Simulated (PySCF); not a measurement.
**One shape, several levels: CH7GaSi (SMILES [CH3][GaH][SiH3])**

We compute a comparison of 4 runs (HF/STO-3G, M06-2X/6-31G*, PBE0/def2-SVP, TPSSh/def2-SVPD) of CH7GaSi. The job is set up through a Python script.

Program for the calculation: PySCF 2.14.0.

1 further run of the same task is left out (set aside as unsound or not needed).

### Step 1. The structure to begin with

CH7GaSi: 10 atoms, total charge 0, spin state singlet. As SMILES, `[CH3][GaH][SiH3]`. The coordinates come from a PBE0-D4/def2-TZVP relaxation.

Bond lengths: C1–Ga2 1.971 Å, Ga2–Si3 2.419 Å, C1–H4 1.090 Å, C1–H5 1.094 Å, C1–H6 1.093 Å, Ga2–H7 1.578 Å, Si3–H8 1.492 Å, Si3–H9 1.489 Å, Si3–H10 1.492 Å. Some angles: C1–Ga2–Si3 120.8°, C1–Ga2–H7 118.1°, Si3–Ga2–H7 121.0°, Ga2–C1–H4 113.1°, Ga2–C1–H5 109.2°, Ga2–C1–H6 110.1°, Ga2–Si3–H8 110.2°, Ga2–Si3–H9 114.2°, Ga2–Si3–H10 110.2°, H4–C1–H5 108.5°.

### Step 2. Energy and forces at HF/STO-3G (run 1)

The input, input.xyz:

```xyz
10

C     -1.123300     1.394100    -0.619200
Ga     0.561500     0.659300     0.093300
Si     0.786700    -1.705300     0.550700
H     -1.924300     0.656600    -0.670400
H     -0.947000     1.785400    -1.626000
H     -1.454200     2.236500    -0.005700
H      1.759600     1.654600     0.346000
H      0.531000    -2.496200    -0.688800
H      2.125000    -2.100900     1.069700
H     -0.231700    -2.135100     1.553300
```

The input, input.py:

```python
# [CH3][GaH][SiH3]
import pyscf.grad
from pyscf import gto

mol = gto.Mole()
mol.atom = 'input.xyz'
mol.charge = 0
mol.max_memory = 1860
mol.basis = 'sto-3g'
mol.verbose = 4
mol.build()

mf = mol.RHF()
mf.conv_tol = 1e-10
mf.kernel()
if not mf.converged:
    mf = mf.newton().run(mf.mo_coeff, mf.mo_occ)

etot = mf.e_tot
print('Final energy', etot)
grad = mf.Gradients().kernel()
dip = mf.dip_moment()
pop, q = mf.mulliken_pop()
```

Command:

```
$ OMP_NUM_THREADS=1 python input.py
```

Log:

```text
PySCF version 2.14.0

[... 83 lines left out ...]
SCF not converged.
SCF energy = -2227.95411511763
[... 41 lines left out ...]
converged SCF energy = -2227.95411517161
Final energy -2227.95411517161
[... 11 lines left out ...]
Dipole moment(X, Y, Z, Debye): -0.01133,  0.17402, -0.06860
[... 50 lines left out ...]
charge of    9H =     -0.15966
```

Wall time 7.5 s (1 thread of Intel Xeon at 2.50GHz (Skylake/Cascade Lake), shared host); peak memory 0.12 GiB.

### Step 3. Energy and forces at M06-2X/6-31G(d) (spherical functions) (run 2)

The input, calc.py:

```python
import pyscf.grad
from pyscf import gto, dft

system = gto.M(
    atom='''
C   -1.123300   1.394100  -0.619200
Ga   0.561500   0.659300   0.093300
Si   0.786700  -1.705300   0.550700
H   -1.924300   0.656600  -0.670400
H   -0.947000   1.785400  -1.626000
H   -1.454200   2.236500  -0.005700
H    1.759600   1.654600   0.346000
H    0.531000  -2.496200  -0.688800
H    2.125000  -2.100900   1.069700
H   -0.231700  -2.135100   1.553300
''',
    max_memory=1860,
    verbose=4,
    basis='6-31g*',
)

mf = dft.RKS(system, xc='m06-2x')
mf.grids.level = 5
mf.conv_tol = 1e-10
mf.kernel()
if not mf.converged:
    mf = mf.newton().run(mf.mo_coeff, mf.mo_occ)

energy = mf.e_tot
print('E = %.10f Eh' % energy)
grad = mf.Gradients().kernel()
mf.analyze()
```

Command:

```
$ OMP_NUM_THREADS=1 python calc.py
```

Log:

```text
PySCF version 2.14.0

[... 104 lines left out ...]
MO #3   energy= -46.6368769580189  occ= 2
[... 14 lines left out ...]
MO #18  energy= -0.985929955943029 occ= 2
[... 14 lines left out ...]
MO #33  energy= 0.0865786373599136 occ= 0
[... 14 lines left out ...]
MO #48  energy= 0.425050127020679  occ= 0
[... 14 lines left out ...]
MO #63  energy= 1.08648776027278   occ= 0
[... 14 lines left out ...]
MO #78  energy= 3.14748556823555   occ= 0
[... 91 lines left out ...]
Dipole moment(X, Y, Z, Debye): -0.57867,  0.67751, -0.31537
```

Wall time 100 s (1 thread of Intel Xeon at 2.50GHz (Skylake/Cascade Lake), shared host); peak memory 0.77 GiB.

Run 3 isn't shown in full; the table further down has it.

### Step 4. Energy and gradient at TPSSh/def2-SVPD (run 4)

The input, start.xyz:

```xyz
10
CH7GaSi
C     -1.123300     1.394100    -0.619200
Ga     0.561500     0.659300     0.093300
Si     0.786700    -1.705300     0.550700
H     -1.924300     0.656600    -0.670400
H     -0.947000     1.785400    -1.626000
H     -1.454200     2.236500    -0.005700
H      1.759600     1.654600     0.346000
H      0.531000    -2.496200    -0.688800
H      2.125000    -2.100900     1.069700
H     -0.231700    -2.135100     1.553300
```

The input, input.py:

```python
# [CH3][GaH][SiH3]
from pyscf import gto, dft

mol = gto.M(
    atom='start.xyz',
    max_memory=1860,
    basis='def2-svpd',
    verbose=4,
    charge=0,
)

mf = dft.RKS(mol)
mf.xc = 'tpssh'
mf.conv_tol = 1e-10
mf.grids.level = 5
mf.kernel()
if not mf.converged:
    mf = mf.newton().run(mf.mo_coeff, mf.mo_occ)

e_tot = mf.e_tot
print('Final energy', e_tot)
grad = mf.nuc_grad_method().kernel()
dip = mf.dip_moment()
pop, q = mf.mulliken_pop()
```

Command:

```
$ OMP_NUM_THREADS=1 python input.py
```

Log:

```text
PySCF version 2.14.0

[... 77 lines left out ...]
converged SCF energy = -2256.29935494942
Final energy -2256.299354949419
[... 12 lines left out ...]
Dipole moment(X, Y, Z, Debye): -0.57362,  0.55219, -0.29106
[... 149 lines left out ...]
charge of    9H =      0.10363
```

Run time: 3.2 min. Hardware: 1 thread of Intel Xeon at 2.50GHz (Skylake/Cascade Lake), shared host; peak memory 1.6 GiB.

### Step 5. Overview of the runs

```csv
run,level,integration grid,energy (Eh),dipole moment (D),HOMO energy (eV),LUMO energy (eV),wall time
1,HF/STO-3G,–,-2227.954115,0.19,-6.82,4.75,7.5 s
2,M06-2X/6-31G* (spherical functions),5,-2256.274353,0.95,-8.22,-1.17,100 s
3,PBE0/def2-SVP,5,-2255.846914,1.01,-7.34,-1.75,73 s
4,TPSSh/def2-SVPD,5,-2256.299355,0.85,-6.81,-2.11,3.2 min
```

### Step 6. Outcome

```
                       quantity           value
            run 4: total energy  -2256.29935 Eh
           run 4: dipole moment          0.85 D
             run 4: HOMO energy        -6.81 eV
             run 4: LUMO energy        -2.11 eV
           run 4: HOMO–LUMO gap         4.70 eV
run 4: largest force on an atom      0.313 eV/Å
```

In words: The dipole moment (its size) runs from 0.19 D (HF/STO-3G) to 1.01 D (PBE0/def2-SVP). The two ends differ in method and basis. The HOMO–LUMO gap runs from 4.70 eV (TPSSh/def2-SVPD) to 11.58 eV (HF/STO-3G). Totals of different functionals can't be ranked against each other. In run 1 the basis is minimal, so the values are rough. All runs together took 6.2 min, the longest 3.2 min.
